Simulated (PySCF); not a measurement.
**CH₅BFN: core binding energies at several levels of theory**

Aim: compute the core binding energies of CH₅BFN (`CB(N)F`) at several levels, and see how far they spread and what each costs.

The runs use PySCF 2.14.0, with density-fitted response routines of our own; the level of theory stands in each step. All values are computed, except where a source is named. Atoms count from 0, in the outputs and in this text.

**1. The starting structure**

9 atoms, charge 0, multiplicity 1; geometry from: GFN2-xTB. The atoms were then displaced at random by about 0.01 Å, so the start is not that level's minimum.

Bonds of the start (Å): C0–B1 1.56, B1–N2 1.38, B1–F3 1.35, C0–H4 1.08, C0–H5 1.12, C0–H6 1.10, N2–H7 1.04, N2–H8 0.98.

**2. Optimising the geometry at PBE0-D3(BJ)/def2-SVP**

Job settings and geometry (Å):

```
{"job": {"xc": "PBE0", "basis": "def2-SVP", "d3": "d3bj", "grid": 1, "shake": 0.01, "kind": "geom"}, "charge": 0, "multiplicity": 1}
C     -1.162030     0.002750    -0.219360
B      0.226770     0.179080     0.472740
N      1.409320    -0.211650    -0.114680
F      0.353150     0.734650     1.693340
H     -1.307350    -0.956990    -0.691060
H     -1.310110     0.770760    -1.016430
H     -1.984110     0.171640     0.484170
H      2.329370    -0.084460     0.352810
H      1.502810    -0.622940    -0.995250
```

Run with:

```sh
$ OMP_NUM_THREADS=1 python probes_run.py task.json out
```

The driver reads the jobs from task.json and runs them one after another.

Log:

```text
step   0  E = -220.27209766  max force = 0.039777
step   1  E = -220.27270974  max force = 0.011086
step   2  E = -220.27379012  max force = 0.007281
step   3  E = -220.27494000  max force = 0.004606
step   4  E = -220.27529954  max force = 0.003415
step   5  E = -220.27545130  max force = 0.001758
step   6  E = -220.27558881  max force = 0.000937
step   7  E = -220.27564705  max force = 0.000910
step   8  E = -220.27569291  max force = 0.000731
step   9  E = -220.27577211  max force = 0.001310
step  10  E = -220.27594804  max force = 0.002661
step  11  E = -220.27611071  max force = 0.004313
step  12  E = -220.27628371  max force = 0.003851
step  13  E = -220.27651160  max force = 0.001121
step  14  E = -220.27652380  max force = 0.000304
optimisation converged
```

Wall time 39 s (1 thread of Arm Neoverse N1, shared host); peak memory 0.35 GiB.

Relaxation path:

```
step  energy from step 0 (eV)  largest force component (eV/Å)
   0                   0.0000                          2.0454
   1                  -0.0167                          0.5701
   2                  -0.0461                          0.3744
   3                  -0.0773                          0.2369
   4                  -0.0871                          0.1756
   5                  -0.0913                          0.0904
   6                  -0.0950                          0.0482
   7                  -0.0966                          0.0468
   8                  -0.0978                          0.0376
   9                  -0.1000                          0.0674
  10                  -0.1048                          0.1368
  11                  -0.1092                          0.2218
  12                  -0.1139                          0.1980
  13                  -0.1201                          0.0576
  14                  -0.1204                          0.0156
```

Distances of close pairs at the start and the end, largest changes first:

```
 bond  before (Å)  after (Å)  change (Å)
N2–H8       0.976      1.009      +0.033
N2–H7       1.040      1.012      -0.028
B1–N2       1.377      1.399      +0.022
C0–H4       1.079      1.100      +0.020
C0–H5       1.117      1.102      -0.015
C0–B1       1.562      1.571      +0.010
C0–H6       1.095      1.103      +0.008
B1–F3       1.347      1.348      +0.001
```

The next job starts from the end point, and lists it.

```csv
at the end point,value
"rotational constants (GHz, main isotopes)","9.388, 8.006, 4.440"
dipole moment (D),2.28
```

**3. Core-electron binding energies: SCAN, X2C**

Job settings and geometry (Å):

```
{"job": {"kind": "xps"}, "charge": 0, "multiplicity": 1}
C     -1.097904     0.265424    -0.368834
B      0.231798     0.178814     0.464172
N      1.361876    -0.545969     0.070760
F      0.300818     0.835905     1.638748
H     -1.056574    -0.252893    -1.337832
H     -1.364439     1.319497    -0.549341
H     -1.928679    -0.167262     0.213338
H      2.202941    -0.588543     0.631285
H      1.407897    -1.061119    -0.795853
```

With the program's defaults for keys left out, this is: delta-SCF UKS SCAN, pcX-2 on the ionised atom, pcseg-1 elsewhere, spin-free X2C.

Log:

```text
ground state, core basis on atom 0 (C), 112 functions
  cycle   1  E = -220.62105361  |g| = 6.46e-01
  cycle   2  E = -220.54538669  |g| = 9.11e-01
  cycle   3  E = -220.70627232  |g| = 9.40e-02
  cycle   4  E = -220.70769457  |g| = 3.09e-02
  cycle   5  E = -220.70787006  |g| = 8.54e-03
  cycle   6  E = -220.70788402  |g| = 4.48e-03
  cycle   7  E = -220.70788810  |g| = 7.89e-04
  cycle   8  E = -220.70788814  |g| = 2.19e-04
  E(ground) = -220.70906182 Eh
hole in C 1s of atom 0
  cycle   1  E = -209.49220659  |g| = 1.50e+00
  cycle   2  E = -209.06033595  |g| = 1.65e+00
  cycle   3  E = -210.00084780  |g| = 3.26e-01
  cycle   4  E = -210.02631784  |g| = 1.95e-01
  cycle   5  E = -210.04085151  |g| = 3.17e-02
  cycle   6  E = -210.04119456  |g| = 4.68e-03
  cycle   7  E = -210.04120634  |g| = 3.44e-03
  cycle   8  E = -210.04121122  |g| = 1.82e-03
  cycle   9  E = -210.04121259  |g| = 7.01e-04
  cycle  10  E = -210.04121335  |g| = 2.29e-04
  E(ion) = -210.04196249 Eh   <S^2> = 0.7661   hole on atom = 1.000   binding energy = 290.267 eV
ground state, core basis on atom 1 (B), 112 functions
  cycle   1  E = -220.70760418  |g| = 5.38e-02
  cycle   2  E = -220.70744304  |g| = 4.26e-02
  cycle   3  E = -220.70777485  |g| = 1.94e-02
  cycle   4  E = -220.70784917  |g| = 4.65e-03
  cycle   5  E = -220.70785417  |g| = 3.89e-04
  E(ground) = -220.71033540 Eh
hole in B 1s of atom 1
  cycle   1  E = -213.07125708  |g| = 1.17e+00
  cycle   2  E = -212.36628560  |g| = 1.60e+00
  cycle   3  E = -213.33581034  |g| = 5.02e-01
  cycle   4  E = -213.42308530  |g| = 2.58e-01
  cycle   5  E = -213.45103961  |g| = 1.05e-01
  cycle   6  E = -213.45499105  |g| = 3.09e-02
  cycle   7  E = -213.45540568  |g| = 1.10e-02
  cycle   8  E = -213.45552158  |g| = 6.59e-03
  cycle   9  E = -213.45557225  |g| = 3.49e-03
  cycle  10  E = -213.45560382  |g| = 1.38e-03
  cycle  11  E = -213.45560833  |g| = 3.90e-04
  E(ion) = -213.45978936 Eh   <S^2> = 0.7994   hole on atom = 1.000   binding energy = 197.297 eV
ground state, core basis on atom 2 (N), 112 functions
  cycle   1  E = -220.72215748  |g| = 7.35e-02
  cycle   2  E = -220.72208796  |g| = 2.79e-02
  cycle   3  E = -220.72200700  |g| = 3.61e-02
  cycle   4  E = -220.72220892  |g| = 2.24e-03
  cycle   5  E = -220.72221105  |g| = 4.36e-04
  E(ground) = -220.72152209 Eh
hole in N 1s of atom 2
  cycle   1  E = -205.14176704  |g| = 1.85e+00
  cycle   2  E = -204.72690470  |g| = 1.93e+00
  cycle   3  E = -205.78143987  |g| = 3.78e-01
  cycle   4  E = -205.79768035  |g| = 2.93e-01
  cycle   5  E = -205.82460653  |g| = 3.87e-02
  cycle   6  E = -205.82499973  |g| = 1.84e-02
  cycle   7  E = -205.82517741  |g| = 2.67e-03
  cycle   8  E = -205.82518125  |g| = 7.58e-04
  cycle   9  E = -205.82518220  |g| = 2.33e-04
  E(ion) = -205.82375894 Eh   <S^2> = 0.7635   hole on atom = 1.000   binding energy = 405.389 eV
ground state, core basis on atom 3 (F), 112 functions
  cycle   1  E = -220.75325345  |g| = 1.21e-01
  cycle   2  E = -220.75273004  |g| = 8.00e-02
  cycle   3  E = -220.75302970  |g| = 6.39e-02
  cycle   4  E = -220.75353953  |g| = 5.58e-03
  cycle   5  E = -220.75354765  |g| = 1.06e-03
  cycle   6  E = -220.75354722  |g| = 2.17e-04
  E(ground) = -220.75697582 Eh
hole in F 1s of atom 3
  cycle   1  E = -194.42310517  |g| = 2.58e+00
  cycle   2  E = -194.41686647  |g| = 2.09e+00
  cycle   3  E = -195.25533281  |g| = 3.60e-01
  cycle   4  E = -195.24794105  |g| = 3.32e-01
  cycle   5  E = -195.30216461  |g| = 3.74e-02
  cycle   6  E = -195.30272641  |g| = 1.97e-02
  cycle   7  E = -195.30293303  |g| = 2.69e-03
  cycle   8  E = -195.30293614  |g| = 6.21e-04
  cycle   9  E = -195.30293630  |g| = 2.16e-04
  E(ion) = -195.31346357 Eh   <S^2> = 0.7562   hole on atom = 1.000   binding energy = 692.353 eV
```

Run time: 20 s. Hardware: 1 thread of Arm Neoverse N1, shared host; peak memory 0.37 GiB.

Binding energies by hole, beside the orbital energy of the ground state; the difference holds orbital relaxation and, for a density functional, its self-interaction error:

| hole | stands for | environment | ΔSCF (eV) | −ε (eV) | ⟨S²⟩ |
| --- | --- | --- | --- | --- | --- |
| C1s on C0 | C0 | methyl carbon bonded to B | 290.27 | 272.8 | 0.766 |
| B1s on B1 | B1 | boron bonded to C, F, N | 197.30 | 180.9 | 0.799 |
| N1s on N2 | N2 | nitrogen bonded to B, 2 H | 405.39 | 385.8 | 0.764 |
| F1s on F3 | F3 | fluorine bonded to B | 692.35 | 666.1 | 0.756 |

**4. Core holes by ΔSCF: B3LYP, X2C**

The job, as its differences from that of step 3:

```diff
@@ -1,2 +1,2 @@
-{"job": {"kind": "xps"}, "charge": 0, "multiplicity": 1}
+{"job": {"kind": "xps", "xc": "B3LYP"}, "charge": 0, "multiplicity": 1}
 C     -1.097904     0.265424    -0.368834
```

Level: delta-SCF UKS B3LYP, pcX-2 on the ionised atom, pcseg-1 elsewhere, spin-free X2C.

Log:

```text
ground state, core basis on atom 0 (C), 112 functions
  cycle   1  E = -220.73019307  |g| = 5.86e-01
  cycle   2  E = -220.68709981  |g| = 7.78e-01
  cycle   3  E = -220.80067140  |g| = 6.42e-02
  cycle   4  E = -220.80134042  |g| = 2.62e-02
  cycle   5  E = -220.80147483  |g| = 4.73e-03
  cycle   6  E = -220.80147905  |g| = 2.27e-03
  cycle   7  E = -220.80148053  |g| = 3.57e-04
  E(ground) = -220.80178015 Eh
hole in C 1s of atom 0
  cycle   1  E = -209.58862657  |g| = 1.51e+00
  cycle   2  E = -209.25055318  |g| = 1.59e+00
  cycle   3  E = -210.10400763  |g| = 2.62e-01
  cycle   4  E = -210.12383012  |g| = 1.34e-01
  cycle   5  E = -210.13054637  |g| = 1.77e-02
  cycle   6  E = -210.13067961  |g| = 4.70e-03
  cycle   7  E = -210.13068789  |g| = 2.86e-03
  cycle   8  E = -210.13069182  |g| = 7.24e-04
  cycle   9  E = -210.13069185  |g| = 2.82e-04
  E(ion) = -210.13102512 Eh   <S^2> = 0.7590   hole on atom = 1.000   binding energy = 290.366 eV
ground state, core basis on atom 1 (B), 112 functions
  cycle   1  E = -220.80313582  |g| = 3.50e-02
  cycle   2  E = -220.80314900  |g| = 1.69e-02
  cycle   3  E = -220.80317831  |g| = 1.21e-02
  cycle   4  E = -220.80320378  |g| = 2.19e-03
  cycle   5  E = -220.80320510  |g| = 2.27e-04
  E(ground) = -220.80350533 Eh
hole in B 1s of atom 1
  cycle   1  E = -213.15172486  |g| = 1.17e+00
  cycle   2  E = -212.66579353  |g| = 1.46e+00
  cycle   3  E = -213.44940574  |g| = 4.52e-01
  cycle   4  E = -213.52088376  |g| = 2.05e-01
  cycle   5  E = -213.53800563  |g| = 6.22e-02
  cycle   6  E = -213.53929228  |g| = 1.93e-02
  cycle   7  E = -213.53944132  |g| = 3.81e-03
  cycle   8  E = -213.53945322  |g| = 1.83e-03
  cycle   9  E = -213.53945972  |g| = 8.11e-04
  cycle  10  E = -213.53946222  |g| = 2.09e-04
  E(ion) = -213.53976520 Eh   <S^2> = 0.7649   hole on atom = 1.000   binding energy = 197.656 eV
ground state, core basis on atom 2 (N), 112 functions
  cycle   1  E = -220.81418032  |g| = 5.47e-02
  cycle   2  E = -220.81409858  |g| = 3.04e-02
  cycle   3  E = -220.81414695  |g| = 2.58e-02
  cycle   4  E = -220.81426107  |g| = 1.80e-03
  cycle   5  E = -220.81426203  |g| = 1.50e-04
  E(ground) = -220.81467998 Eh
hole in N 1s of atom 2
  cycle   1  E = -205.24047169  |g| = 1.87e+00
  cycle   2  E = -204.91167411  |g| = 1.89e+00
  cycle   3  E = -205.89061927  |g| = 2.95e-01
  cycle   4  E = -205.90690170  |g| = 1.85e-01
  cycle   5  E = -205.91771781  |g| = 2.27e-02
  cycle   6  E = -205.91787261  |g| = 8.25e-03
  cycle   7  E = -205.91790724  |g| = 1.54e-03
  cycle   8  E = -205.91790908  |g| = 4.19e-04
  E(ion) = -205.91825853 Eh   <S^2> = 0.7578   hole on atom = 1.000   binding energy = 405.352 eV
ground state, core basis on atom 3 (F), 112 functions
  cycle   1  E = -220.85287032  |g| = 8.26e-02
  cycle   2  E = -220.85269816  |g| = 4.91e-02
  cycle   3  E = -220.85283236  |g| = 3.80e-02
  cycle   4  E = -220.85302843  |g| = 2.99e-03
  cycle   5  E = -220.85302940  |g| = 6.33e-04
  cycle   6  E = -220.85303007  |g| = 1.36e-04
  E(ground) = -220.85315427 Eh
hole in F 1s of atom 3
  cycle   1  E = -194.53436175  |g| = 2.60e+00
  cycle   2  E = -194.61143592  |g| = 2.05e+00
  cycle   3  E = -195.39316916  |g| = 2.94e-01
  cycle   4  E = -195.39400402  |g| = 2.42e-01
  cycle   5  E = -195.42006810  |g| = 1.93e-02
  cycle   6  E = -195.42020198  |g| = 9.53e-03
  cycle   7  E = -195.42024856  |g| = 6.35e-04
  cycle   8  E = -195.42024887  |g| = 2.46e-04
  E(ion) = -195.42030956 Eh   <S^2> = 0.7543   hole on atom = 1.000   binding energy = 692.063 eV
```

It took 19 s on 1 thread of Arm Neoverse N1, shared host; peak memory 0.43 GiB.

The holes in one table. −ε is the ground-state orbital energy:

```csv
hole,stands for,environment,ΔSCF (eV),−ε (eV),⟨S²⟩
C1s on C0,C0,methyl carbon bonded to B,290.37,276.2,0.759
B1s on B1,B1,"boron bonded to C, F, N",197.66,184.5,0.765
N1s on N2,N2,"nitrogen bonded to B, 2 H",405.35,389.7,0.758
F1s on F3,F3,fluorine bonded to B,692.06,671.5,0.754
```

**5. X-ray photoelectron lines: PBE0, X2C**

The job, as its differences from that of step 4:

```diff
@@ -1,2 +1,2 @@
-{"job": {"kind": "xps", "xc": "B3LYP"}, "charge": 0, "multiplicity": 1}
+{"job": {"kind": "xps", "xc": "PBE0"}, "charge": 0, "multiplicity": 1}
 C     -1.097904     0.265424    -0.368834
```

With the program's defaults for keys left out, this is: delta-SCF UKS PBE0, pcX-2 on the ionised atom, pcseg-1 elsewhere, spin-free X2C.

Log:

```text
ground state, core basis on atom 0 (C), 112 functions
  cycle   1  E = -220.48719172  |g| = 5.23e-01
  cycle   2  E = -220.46885561  |g| = 6.39e-01
  cycle   3  E = -220.54357939  |g| = 5.63e-02
  cycle   4  E = -220.54408130  |g| = 2.32e-02
  cycle   5  E = -220.54418654  |g| = 4.16e-03
  cycle   6  E = -220.54419055  |g| = 1.87e-03
  cycle   7  E = -220.54419048  |g| = 3.03e-04
  E(ground) = -220.54444456 Eh
hole in C 1s of atom 0
  cycle   1  E = -209.35239786  |g| = 1.51e+00
  cycle   2  E = -209.13183561  |g| = 1.48e+00
  cycle   3  E = -209.87029753  |g| = 2.46e-01
  cycle   4  E = -209.88904975  |g| = 1.13e-01
  cycle   5  E = -209.89379455  |g| = 1.49e-02
  cycle   6  E = -209.89389630  |g| = 3.04e-03
  cycle   7  E = -209.89390168  |g| = 2.43e-03
  cycle   8  E = -209.89390516  |g| = 8.62e-04
  cycle   9  E = -209.89390587  |g| = 2.67e-04
  E(ion) = -209.89418151 Eh   <S^2> = 0.7618   hole on atom = 1.000   binding energy = 289.808 eV
ground state, core basis on atom 1 (B), 112 functions
  cycle   1  E = -220.54569159  |g| = 4.71e-02
  cycle   2  E = -220.54571406  |g| = 1.59e-02
  cycle   3  E = -220.54573618  |g| = 1.27e-02
  cycle   4  E = -220.54576456  |g| = 2.06e-03
  cycle   5  E = -220.54576623  |g| = 2.28e-04
  E(ground) = -220.54597679 Eh
hole in B 1s of atom 1
  cycle   1  E = -212.92133433  |g| = 1.18e+00
  cycle   2  E = -212.56129161  |g| = 1.34e+00
  cycle   3  E = -213.23045177  |g| = 4.20e-01
  cycle   4  E = -213.29452402  |g| = 1.72e-01
  cycle   5  E = -213.30675398  |g| = 4.94e-02
  cycle   6  E = -213.30759161  |g| = 1.67e-02
  cycle   7  E = -213.30771482  |g| = 3.73e-03
  cycle   8  E = -213.30773459  |g| = 2.23e-03
  cycle   9  E = -213.30774844  |g| = 1.10e-03
  cycle  10  E = -213.30775425  |g| = 2.63e-04
  E(ion) = -213.30798468 Eh   <S^2> = 0.7755   hole on atom = 1.000   binding energy = 196.956 eV
ground state, core basis on atom 2 (N), 112 functions
  cycle   1  E = -220.55708097  |g| = 7.34e-02
  cycle   2  E = -220.55702809  |g| = 2.59e-02
  cycle   3  E = -220.55699877  |g| = 2.91e-02
  cycle   4  E = -220.55714468  |g| = 9.01e-04
  cycle   5  E = -220.55714400  |g| = 8.06e-05
  E(ground) = -220.55748635 Eh
hole in N 1s of atom 2
  cycle   1  E = -205.00015090  |g| = 1.86e+00
  cycle   2  E = -204.78986335  |g| = 1.77e+00
  cycle   3  E = -205.65562461  |g| = 2.72e-01
  cycle   4  E = -205.67132083  |g| = 1.56e-01
  cycle   5  E = -205.67903939  |g| = 1.95e-02
  cycle   6  E = -205.67916120  |g| = 6.65e-03
  cycle   7  E = -205.67918418  |g| = 1.58e-03
  cycle   8  E = -205.67918601  |g| = 4.36e-04
  E(ion) = -205.67948494 Eh   <S^2> = 0.7596   hole on atom = 1.000   binding energy = 404.851 eV
ground state, core basis on atom 3 (F), 112 functions
  cycle   1  E = -220.59623485  |g| = 1.10e-01
  cycle   2  E = -220.59607819  |g| = 4.64e-02
  cycle   3  E = -220.59608202  |g| = 4.64e-02
  cycle   4  E = -220.59640639  |g| = 1.93e-03
  cycle   5  E = -220.59640764  |g| = 2.60e-04
  E(ground) = -220.59650792 Eh
hole in F 1s of atom 3
  cycle   1  E = -194.29713049  |g| = 2.60e+00
  cycle   2  E = -194.46415963  |g| = 1.95e+00
  cycle   3  E = -195.16568474  |g| = 2.61e-01
  cycle   4  E = -195.16971541  |g| = 1.94e-01
  cycle   5  E = -195.18636728  |g| = 1.56e-02
  cycle   6  E = -195.18645485  |g| = 7.32e-03
  cycle   7  E = -195.18648235  |g| = 6.26e-04
  cycle   8  E = -195.18648240  |g| = 2.36e-04
  E(ion) = -195.18650524 Eh   <S^2> = 0.7549   hole on atom = 1.000   binding energy = 691.441 eV
```

Run time: 18 s. Hardware: 1 thread of Arm Neoverse N1, shared host; peak memory 0.43 GiB.

The holes in one table. −ε is the ground-state orbital energy:

```
     hole  stands for                environment  ΔSCF (eV)  −ε (eV)   ⟨S²⟩
C1s on C0          C0  methyl carbon bonded to B     289.81    277.6  0.762
B1s on B1          B1    boron bonded to C, F, N     196.96    185.4  0.775
N1s on N2          N2  nitrogen bonded to B, 2 H     404.85    391.4  0.760
F1s on F3          F3       fluorine bonded to B     691.44    673.8  0.755
```

**6. Core-electron binding energies: PBE, X2C**

The job, as its differences from that of step 5:

```diff
@@ -1,2 +1,2 @@
-{"job": {"kind": "xps", "xc": "PBE0"}, "charge": 0, "multiplicity": 1}
+{"job": {"kind": "xps", "xc": "PBE"}, "charge": 0, "multiplicity": 1}
 C     -1.097904     0.265424    -0.368834
```

Level: delta-SCF UKS PBE, pcX-2 on the ionised atom, pcseg-1 elsewhere, spin-free X2C.

Log:

```text
ground state, core basis on atom 0 (C), 112 functions
  cycle   1  E = -220.43587829  |g| = 6.44e-01
  cycle   2  E = -220.30648020  |g| = 1.02e+00
  cycle   3  E = -220.52653749  |g| = 8.33e-02
  cycle   4  E = -220.52767236  |g| = 3.66e-02
  cycle   5  E = -220.52793300  |g| = 6.59e-03
  cycle   6  E = -220.52794252  |g| = 3.50e-03
  cycle   7  E = -220.52794485  |g| = 7.74e-04
  cycle   8  E = -220.52794509  |g| = 1.80e-04
  E(ground) = -220.52827008 Eh
hole in C 1s of atom 0
  cycle   1  E = -209.34851255  |g| = 1.52e+00
  cycle   2  E = -208.63894200  |g| = 1.87e+00
  cycle   3  E = -209.83642252  |g| = 3.70e-01
  cycle   4  E = -209.85951212  |g| = 2.79e-01
  cycle   5  E = -209.89139844  |g| = 4.23e-02
  cycle   6  E = -209.89192545  |g| = 2.97e-02
  cycle   7  E = -209.89224839  |g| = 3.18e-03
  cycle   8  E = -209.89225211  |g| = 9.16e-04
  cycle   9  E = -209.89225240  |g| = 2.39e-04
  E(ion) = -209.89261311 Eh   <S^2> = 0.7597   hole on atom = 1.000   binding energy = 289.411 eV
ground state, core basis on atom 1 (B), 112 functions
  cycle   1  E = -220.52921183  |g| = 5.74e-02
  cycle   2  E = -220.52917123  |g| = 2.28e-02
  cycle   3  E = -220.52914667  |g| = 2.63e-02
  cycle   4  E = -220.52927727  |g| = 3.92e-03
  cycle   5  E = -220.52927999  |g| = 4.52e-04
  E(ground) = -220.52958204 Eh
hole in B 1s of atom 1
  cycle   1  E = -212.91991917  |g| = 1.18e+00
  cycle   2  E = -211.93788470  |g| = 1.80e+00
  cycle   3  E = -213.15670947  |g| = 5.78e-01
  cycle   4  E = -213.25731652  |g| = 3.46e-01
  cycle   5  E = -213.30456330  |g| = 1.45e-01
  cycle   6  E = -213.31172683  |g| = 3.90e-02
  cycle   7  E = -213.31233159  |g| = 9.44e-03
  cycle   8  E = -213.31237623  |g| = 3.25e-03
  cycle   9  E = -213.31238113  |g| = 5.16e-04
  cycle  10  E = -213.31238154  |g| = 2.33e-04
  E(ion) = -213.31270066 Eh   <S^2> = 0.7693   hole on atom = 1.000   binding energy = 196.381 eV
ground state, core basis on atom 2 (N), 112 functions
  cycle   1  E = -220.54057668  |g| = 9.23e-02
  cycle   2  E = -220.54029302  |g| = 4.70e-02
  cycle   3  E = -220.54001558  |g| = 6.16e-02
  cycle   4  E = -220.54068582  |g| = 4.17e-03
  cycle   5  E = -220.54069152  |g| = 5.68e-04
  cycle   6  E = -220.54069108  |g| = 3.33e-04
  E(ground) = -220.54114793 Eh
hole in N 1s of atom 2
  cycle   1  E = -204.99497106  |g| = 1.88e+00
  cycle   2  E = -204.28730801  |g| = 2.17e+00
  cycle   3  E = -205.61363876  |g| = 4.29e-01
  cycle   4  E = -205.62535489  |g| = 3.89e-01
  cycle   5  E = -205.67450243  |g| = 5.06e-02
  cycle   6  E = -205.67524439  |g| = 2.33e-02
  cycle   7  E = -205.67551689  |g| = 2.76e-03
  cycle   8  E = -205.67551920  |g| = 3.64e-04
  E(ion) = -205.67590556 Eh   <S^2> = 0.7578   hole on atom = 1.000   binding energy = 404.504 eV
ground state, core basis on atom 3 (F), 112 functions
  cycle   1  E = -220.57887763  |g| = 1.38e-01
  cycle   2  E = -220.57818155  |g| = 7.98e-02
  cycle   3  E = -220.57785417  |g| = 9.24e-02
  cycle   4  E = -220.57912248  |g| = 6.98e-03
  cycle   5  E = -220.57913447  |g| = 1.63e-03
  cycle   6  E = -220.57913410  |g| = 4.04e-04
  E(ground) = -220.57928999 Eh
hole in F 1s of atom 3
  cycle   1  E = -194.28548374  |g| = 2.61e+00
  cycle   2  E = -194.04923390  |g| = 2.33e+00
  cycle   3  E = -195.08919811  |g| = 4.80e-01
  cycle   4  E = -195.04181950  |g| = 5.32e-01
  cycle   5  E = -195.17760805  |g| = 5.68e-02
  cycle   6  E = -195.17886487  |g| = 3.11e-02
  cycle   7  E = -195.17936391  |g| = 2.88e-03
  cycle   8  E = -195.17936797  |g| = 5.57e-04
  cycle   9  E = -195.17936807  |g| = 1.42e-04
  E(ion) = -195.17941960 Eh   <S^2> = 0.7539   hole on atom = 1.000   binding energy = 691.166 eV
```

Run time: 12 s. Hardware: 1 thread of Arm Neoverse N1, shared host; peak memory 0.43 GiB.

Binding energies by hole, beside the orbital energy of the ground state; the difference holds orbital relaxation and, for a density functional, its self-interaction error:

```
     hole  stands for                environment  ΔSCF (eV)  −ε (eV)   ⟨S²⟩
C1s on C0          C0  methyl carbon bonded to B     289.41    268.3  0.760
B1s on B1          B1    boron bonded to C, F, N     196.38    177.7  0.769
N1s on N2          N2  nitrogen bonded to B, 2 H     404.50    380.6  0.758
F1s on F3          F3       fluorine bonded to B     691.17    659.8  0.754
```

(Part 1 of 2 ends here.)
